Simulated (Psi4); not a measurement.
# SCS-MP2/def2-SVP (density fitting, core potential) run of [C9H8BiF3NO2]+

Aim: the vertical electron affinity of [C9H8BiF3NO2]+ at SCS-MP2/def2-SVP (density fitting, core potential), from 2 runs. The job is set up through a QCSchema input.

The results are computed with Psi4 1.11.

## 1. The molecule

[C9H8BiF3NO2]+: 24 atoms, total charge +1, spin state singlet. The shape comes from GFN2-xTB, which is rough for such elements, and wasn't checked as a minimum.

Some bond lengths: N2–C3 1.342 Å, C3–C4 1.402 Å, Bi1–C5 2.332 Å, C4–C5 1.454 Å, N2–C6 1.325 Å, C5–C6 1.452 Å, Bi1–O11 2.268 Å, O11–C12 1.265 Å, C12–C13 1.485 Å, C12–C14 1.417 Å, C14–C15 1.367 Å, C15–C16 1.546 Å, C16–F17 1.331 Å, C16–F18 1.330 Å, C16–F19 1.331 Å, Bi1–O20 2.202 Å. Some angles: N2–C3–C4 112.1°, C3–N2–C6 108.1°, C3–C4–C5 105.2°, Bi1–C5–C4 79.0°, Bi1–C5–C6 83.2°, C4–C5–C6 103.4°, C5–Bi1–O11 97.5°, C5–Bi1–O20 93.9°, O11–Bi1–O20 81.3°, N2–C6–C5 111.3°.

## 2. The energy at SCS-MP2/def2-SVP (density fitting, core potential)

input.json

```json
{
 "schema_name": "qcschema_input",
 "schema_version": 1,
 "molecule": {
  "schema_name": "qcschema_molecule",
  "schema_version": 2,
  "symbols": ["Bi", "N", "C", "C", "C", "C", "H", "H", "H", "H", "O", "C", "C", "C", "C", "C", "F", "F", "F", "O", "H", "H", "H", "H"],
  "geometry": [2.29034806, 0.86071356, 2.40439303, 7.38484183, 1.9933776, 0.99246526, 7.18643948, -0.53396101, 1.02997633, 5.22779504, -1.40319724, -0.527158, 4.11055116, 0.86262218, -1.61000886, 5.63550345, 2.88661335, -0.5595857, 8.49112529, -1.64468534, 2.11832629, 4.80135945, -3.31663942, -1.04137138, 2.95375532, 0.95489751, -3.27304344, 5.5372377, 4.86009213, -1.02330559, -1.28108313, 3.00662985, 1.4013453, -3.33742641, 2.21109295, 0.47732592, -5.30310063, 4.12143599, -0.12400383, -3.91322596, -0.35649683, -0.0213728, -2.37969431, -2.35414522, 0.55533382, -3.3119718, -5.06013854, -0.03131276, -3.85791368, -6.27940873, 2.0989377, -5.36684109, -5.06809429, -1.47891856, -1.51229113, -6.34348935, -1.23342424, -0.18506088, -2.38413517, 1.59160293, -4.67291476, 6.00333864, 0.40222821, -5.72373477, 4.06937403, -2.13949123, -7.05162642, 3.66659781, 0.86347256, -5.72207181, -0.75237556, -0.87241096],
  "molecular_charge": 1,
  "molecular_multiplicity": 1
 },
 "driver": "energy",
 "model": {
  "method": "scs-mp2",
  "basis": "def2-SVP"
 },
 "keywords": {
  "reference": "rhf",
  "scf_type": "disk_df",
  "num_frozen_docc": 19,
  "mp2_type": "df"
 }
}
```

Command:

```
$ psi4 --qcschema input.json -n 1 --memory 3300MB
```

stdout:

```text
[...]
    !!!  WARNING: ECP capability is in beta. Please check occupations closely.  !!!
[...]
  Running in c1 symmetry.
[...]
  Nuclear repulsion = 1389.647381904364693
[...]
  Multiplicity = 1
[...]
  Nalpha       = 67
  Nbeta        = 67
[...]
    Number of basis functions: 276
[...]
   @DF-RHF iter   1: -1060.25521934741278   -1.74114e+00   2.95506e-03 ADIIS/DIIS
[...]
   @DF-RHF iter  14: -1060.60900907403402   -6.82121e-11   8.92410e-09 DIIS
[...]
    Orbital Energies [Eh]
    ---------------------
    Doubly Occupied:
       1A    -26.455593     2A    -26.452347     3A    -26.450684
       4A    -20.744066     5A    -20.741633     6A    -15.732066
       7A    -11.641413     8A    -11.524192     9A    -11.518507
      10A    -11.461382    11A    -11.447362    12A    -11.445533
      13A    -11.432878    14A    -11.382879    15A    -11.377554
      16A     -6.939832    17A     -4.519612    18A     -4.518072
      19A     -4.514889    20A     -1.837704    21A     -1.736108
      22A     -1.733057    23A     -1.593209    24A     -1.588104
      25A     -1.577181    26A     -1.571874    27A     -1.568460
      28A     -1.553875    29A     -1.529786    30A     -1.464549
      31A     -1.239375    32A     -1.224831    33A     -1.164704
      34A     -1.158139    35A     -1.107615    36A     -1.021554
[...]
  @DF-RHF Final Energy: -1060.60900907403402
   => Energetics <=
    Nuclear Repulsion Energy =           1389.6473819043646927
    One-Electron Energy =               -4282.6123308564892795
    Two-Electron Energy =                1832.3559398780903393
    Total Energy =                      -1060.6090090740340202
[...]
 Multipole Moments:
 ------------------------------------------------------------------------------------
     Multipole            Electronic (a.u.)      Nuclear  (a.u.)        Total (a.u.)
 ------------------------------------------------------------------------------------
 L = 1.  Multiply by 2.5417464519 to convert [e a0] to [Debye]
 Dipole X            :        108.1279473         -108.1077632            0.0201842
 Dipole Y            :         74.6042238          -72.8897713            1.7144525
 Dipole Z            :         98.2372838          -98.7966607           -0.5593769
 Magnitude           :                                                    1.8035125
[...]
	SCS-MP2 Total Energy (a.u.)        : -1062.87916965928457
	SOS-MP2 Total Energy (a.u.)        : -1062.66466457447837
	SCSN-MP2 Total Energy (a.u.)       : -1061.74159592181013
[...]
	SOS-PI-MP2 Total Energy (a.u.)     : -1063.00727382455261
[...]
	MP2 Total Energy (a.u.)            : -1062.96557057882274
[...]
```

The result, in JSON:

```text
{
 "driver": "energy",
 "model": {
  "method": "scs-mp2",
  "basis": "def2-SVP"
 },
 "success": true,
 "return_result": -1062.8791696592846,
 "properties": {
  "calcinfo_nbasis": 276,
  "calcinfo_nmo": 276,
  "calcinfo_nalpha": 67,
  "calcinfo_nbeta": 67,
  "calcinfo_natom": 24,
  "nuclear_repulsion_energy": 1389.6473819043647,
  "return_energy": -1062.8791696592846,
  "scf_one_electron_energy": -4282.612330856489,
  "scf_two_electron_energy": 1832.3559398780903,
  "scf_dipole_moment": [0.020184164731745113, 1.7144525456961333, -0.5593768993736461],
  "scf_total_energy": -1060.609009074034,
  "scf_iterations": 14,
  "mp2_same_spin_correlation_energy": -0.6435152544183247,
  "mp2_opposite_spin_correlation_energy": -1.7130462503703514,
  "mp2_singles_energy": 0.0,
  "mp2_doubles_energy": -2.356561504788676,
  "mp2_correlation_energy": -2.356561504788715,
  "mp2_total_energy": -1062.9655705788227
 }
}
```

It took 4.3 min on 1 thread of Intel Xeon Platinum 8488C (Sapphire Rapids), shared host; peak memory 3.3 GiB.

## 3. Doublet neutral C9H8BiF3NO2 at the same level

input.json

```json
{
  "schema_name": "qcschema_input",
  "schema_version": 1,
  "molecule": {
    "schema_name": "qcschema_molecule",
    "schema_version": 2,
    "symbols": ["Bi", "N", "C", "C", "C", "C", "H", "H", "H", "H", "O", "C", "C", "C", "C", "C", "F", "F", "F", "O", "H", "H", "H", "H"],
    "geometry": [2.29034806, 0.86071356, 2.40439303, 7.38484183, 1.9933776, 0.99246526, 7.18643948, -0.53396101, 1.02997633, 5.22779504, -1.40319724, -0.527158, 4.11055116, 0.86262218, -1.61000886, 5.63550345, 2.88661335, -0.5595857, 8.49112529, -1.64468534, 2.11832629, 4.80135945, -3.31663942, -1.04137138, 2.95375532, 0.95489751, -3.27304344, 5.5372377, 4.86009213, -1.02330559, -1.28108313, 3.00662985, 1.4013453, -3.33742641, 2.21109295, 0.47732592, -5.30310063, 4.12143599, -0.12400383, -3.91322596, -0.35649683, -0.0213728, -2.37969431, -2.35414522, 0.55533382, -3.3119718, -5.06013854, -0.03131276, -3.85791368, -6.27940873, 2.0989377, -5.36684109, -5.06809429, -1.47891856, -1.51229113, -6.34348935, -1.23342424, -0.18506088, -2.38413517, 1.59160293, -4.67291476, 6.00333864, 0.40222821, -5.72373477, 4.06937403, -2.13949123, -7.05162642, 3.66659781, 0.86347256, -5.72207181, -0.75237556, -0.87241096],
    "molecular_charge": 0,
    "molecular_multiplicity": 2
  },
  "driver": "energy",
  "model": {
    "method": "scs-mp2",
    "basis": "def2-SVP"
  },
  "keywords": {
    "reference": "uhf",
    "scf_type": "disk_df",
    "num_frozen_docc": 19,
    "mp2_type": "df"
  }
}
```

Command:

```
$ psi4 --qcschema input.json -n 1 --memory 3300MB
```

stdout:

```text
[...]
    !!!  WARNING: ECP capability is in beta. Please check occupations closely.  !!!
[...]
  Running in c1 symmetry.
[...]
  Nuclear repulsion = 1389.647381904364693
[...]
  Multiplicity = 2
[...]
  Nalpha       = 68
  Nbeta        = 67
[...]
    Number of basis functions: 276
[...]
   @DF-UHF iter   1: -1060.36349151692934   -1.84941e+00   3.02785e-03 ADIIS/DIIS
[...]
   @DF-UHF iter  22: -1060.75805003441656   -1.40517e-10   7.05658e-09 DIIS
[...]
   @S^2 Observed:                9.174022868E-01
[...]
    Orbital Energies [Eh]
    ---------------------
    Alpha Occupied:
       1A    -26.303414     2A    -26.298141     3A    -26.295958
       4A    -20.538899     5A    -20.521823     6A    -15.602559
       7A    -11.467647     8A    -11.329656     9A    -11.315886
      10A    -11.309202    11A    -11.301269    12A    -11.265593
      13A    -11.247442    14A    -11.196999    15A    -11.183100
      16A     -6.786294    17A     -4.366513    18A     -4.364810
      19A     -4.360822    20A     -1.684271    21A     -1.584555
      22A     -1.581382    23A     -1.431822    24A     -1.428522
      25A     -1.420898    26A     -1.419446    27A     -1.414013
      28A     -1.353728    29A     -1.331529    30A     -1.328435
      31A     -1.093942    32A     -1.031558    33A     -1.027789
      34A     -0.978062    35A     -0.922327    36A     -0.850850
[...]
  @DF-UHF Final Energy: -1060.75805003441656
   => Energetics <=
    Nuclear Repulsion Energy =           1389.6473819043646927
    One-Electron Energy =               -4304.9391139195722644
    Two-Electron Energy =                1854.5336819807907887
    Total Energy =                      -1060.7580500344165557
  UHF NO Occupations:
  HONO-2 :   66  A 1.9980168
  HONO-1 :   67  A 1.9207651
[...]
 Multipole Moments:
 ------------------------------------------------------------------------------------
     Multipole            Electronic (a.u.)      Nuclear  (a.u.)        Total (a.u.)
 ------------------------------------------------------------------------------------
 L = 1.  Multiply by 2.5417464519 to convert [e a0] to [Debye]
 Dipole X            :        110.3865502         -108.1077632            2.2787871
 Dipole Y            :         73.9883925          -72.8897713            1.0986212
 Dipole Z            :         99.0200253          -98.7966607            0.2233646
 Magnitude           :                                                    2.5396320
[...]
	SCS-MP2 Total Energy (a.u.)        : -1063.01881074583252
	SOS-MP2 Total Energy (a.u.)        : -1062.80403513756505
	SCSN-MP2 Total Energy (a.u.)       : -1061.89206524606857
[...]
	SOS-PI-MP2 Total Energy (a.u.)     : -1063.14503265475651
[...]
	MP2 Total Energy (a.u.)            : -1063.10736444517602
[...]
```

The result, in JSON:

```text
{
 "driver": "energy",
 "model": {
  "method": "scs-mp2",
  "basis": "def2-SVP"
 },
 "success": true,
 "return_result": -1063.0188107458325,
 "properties": {
  "calcinfo_nbasis": 276,
  "calcinfo_nmo": 276,
  "calcinfo_nalpha": 68,
  "calcinfo_nbeta": 67,
  "calcinfo_natom": 24,
  "nuclear_repulsion_energy": 1389.6473819043647,
  "return_energy": -1063.0188107458325,
  "scf_one_electron_energy": -4304.939113919572,
  "scf_two_electron_energy": 1854.5336819807908,
  "scf_dipole_moment": [2.2787870520431, 1.0986212149407493, 0.2233646353678438],
  "scf_total_energy": -1060.7580500344166,
  "scf_iterations": 22,
  "mp2_same_spin_correlation_energy": -0.6443268248022508,
  "mp2_opposite_spin_correlation_energy": -1.7049875859571355,
  "mp2_singles_energy": 0.0,
  "mp2_doubles_energy": -2.349314410759386,
  "mp2_correlation_energy": -2.3493144107594617,
  "mp2_total_energy": -1063.107364445176
 }
}
```

Wall time 5.7 min (1 thread of Intel Xeon Platinum 8488C (Sapphire Rapids), shared host); peak memory 3.3 GiB.

## 4. Results

Level: SCS-MP2/def2-SVP (density fitting, core potential), 19 core orbitals frozen.

```
                                                                               quantity           value
                                                   singlet [C9H8BiF3NO2]+: total energy  -1062.87917 Eh
                            singlet [C9H8BiF3NO2]+: HOMO energy (Hartree–Fock orbitals)       -14.09 eV
                            singlet [C9H8BiF3NO2]+: LUMO energy (Hartree–Fock orbitals)        -2.99 eV
                          singlet [C9H8BiF3NO2]+: HOMO–LUMO gap (Hartree–Fock orbitals)        11.10 eV
                   singlet [C9H8BiF3NO2]+: correlation energy (19 core orbitals frozen)     -2270.2 mEh
                                              doublet neutral C9H8BiF3NO2: total energy  -1063.01881 Eh
doublet neutral C9H8BiF3NO2: HOMO energy (Hartree–Fock orbitals) (highest over α and β)        -5.85 eV
 doublet neutral C9H8BiF3NO2: LUMO energy (Hartree–Fock orbitals) (lowest over α and β)         0.99 eV
              doublet neutral C9H8BiF3NO2: correlation energy (19 core orbitals frozen)     -2260.8 mEh
                         doublet neutral C9H8BiF3NO2: ⟨S²⟩ of the reference determinant           0.917
                                    vertical electron affinity (to the doublet neutral)        3.800 eV
```

At fixed nuclei the extra electron is bound by 3.80 eV (88 kcal/mol). ⟨S²⟩ (doublet neutral C9H8BiF3NO2) is 0.92 where a pure doublet has 0.75: the reference is spin-contaminated.
